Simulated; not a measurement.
Debugging a rigid scan of one bond length of CH4OSe, SMILES OC[SeH] (unnamed code's Python interface).

`scan_ch4ose.py`:
```python
from dataclasses import dataclass

import dft as az
import matplotlib.pyplot as plt
import numpy as np


@dataclass(frozen=True)
class Settings:
    basis_set: str = 'def2-SVP'
    functional: str = 'B3LYP'


opts = Settings()


def main() -> None:
    geometry_ang = [
        ('O', (-1.1551, 0.4192, -0.7853)),
        ('C', (-0.1624, 0.3102, 0.1199)),
        ('Se', (1.1481, -0.9077, -0.6035)),
        ('H', (-1.6087, -0.3939, -0.8196)),
        ('H', (-0.5429, -0.0797, 1.0724)),
        ('H', (0.3147, 1.3169, 0.2946)),
    ]
    system = az.Crystal.molecule()
    for symbol, xyz in geometry_ang:
        system = system.atom(symbol, xyz)

    symbols = [site.symbol for site in system.cartesian_sites]
    start = np.array([site.position_ang for site in system.cartesian_sites])
    axis = (start[2] - start[1]) / np.linalg.norm(start[2] - start[1])
    moving = [2, 6]
    lengths, energies = [1.698, 1.775, 1.853, 1.93, 2.007, 2.084, 2.161, 2.277], []
    for length in lengths:
        xyz = start.copy()
        xyz[moving] += (length - np.linalg.norm(start[2] - start[1])) * axis
        point = az.Crystal.molecule()
        for symbol, place in zip(symbols, xyz):
            point = point.atom(symbol, place.tolist())
        calc = (
            point.calculation()
            .basis(gaussian=opts.basis_set)
            .functional(opts.functional)
        )
        rep = calc.run(threads=1, pin='off').report
        energies.append(rep['free_energy_ev'])
        print(f'r = {length:6.3f} A  E = {energies[-1]:.5f} eV  <S^2> = {abs(rep["mean_field"]["state"]["spin_squared"]):.3f}')

    fit = np.polynomial.Polynomial.fit(lengths, np.array(energies) - min(energies), 4).convert()
    roots = [r.real for r in fit.deriv().roots() if abs(r.imag) < 1e-9 and fit.deriv(2)(r.real) > 0]
    r_e = min(roots, key=lambda r: abs(r - lengths[int(np.argmin(energies))]))
    print(f'minimum of the fit at {r_e:.4f} A, force constant {fit.deriv(2)(r_e):.2f} eV/A^2')
    plt.figure(figsize=(4.5, 3))
    plt.plot(lengths, np.array(energies) - min(energies), 'o-')
    plt.xlabel('bond length (A)')
    plt.ylabel('E - E(min) (eV)')
    plt.tight_layout()
    plt.savefig('scan.png', dpi=100)


if __name__ == '__main__':
    main()
```

```console
$ python scan_ch4ose.py
Traceback (most recent call last):
  File "scan_ch4ose.py", line 63, in <module>
    main()
    ~~~~^^
  File "scan_ch4ose.py", line 37, in main
    xyz[moving] += (length - np.linalg.norm(start[2] - start[1])) * axis
    ~~~^^^^^^^^
IndexError: index 6 is out of bounds for axis 0 with size 6
```

Find the fault and give the corrected script.

The fault: an atom is missing. The change:

```diff
--- before
+++ after
@@ -24,2 +24,3 @@
         ('H', (0.3147, 1.3169, 0.2946)),
+        ('H', (2.0676, -0.7331, 0.6759)),
     ]
```

After the fix:

```console
$ python scan_ch4ose.py
r =  1.698 A  E = -68487.55884 eV  <S^2> = 0.000
r =  1.775 A  E = -68488.12735 eV  <S^2> = 0.000
r =  1.853 A  E = -68488.47101 eV  <S^2> = 0.000
r =  1.930 A  E = -68488.64751 eV  <S^2> = 0.000
r =  2.007 A  E = -68488.70997 eV  <S^2> = 0.000
r =  2.084 A  E = -68488.69253 eV  <S^2> = 0.000
r =  2.161 A  E = -68488.61959 eV  <S^2> = 0.000
r =  2.277 A  E = -68488.44218 eV  <S^2> = 0.000
minimum of the fit at 2.0239 A, force constant 11.99 eV/A^2
```

Total energies depend on the basis set; only differences at equal settings carry meaning. The rest of the molecule is held rigid at a force-field or estimated start geometry, and the basis set is modest; single-reference methods fail as a bond breaks. b3lyp holds the VWN-RPA fit, as in Gaussian; the form of ORCA and Turbomole is b3lyp5. The orbitals are restricted, so S² is zero by construction. The whole script took 19 s on 1 thread of Arm Neoverse V1, with other jobs on the host, peak memory 0.25 GiB.
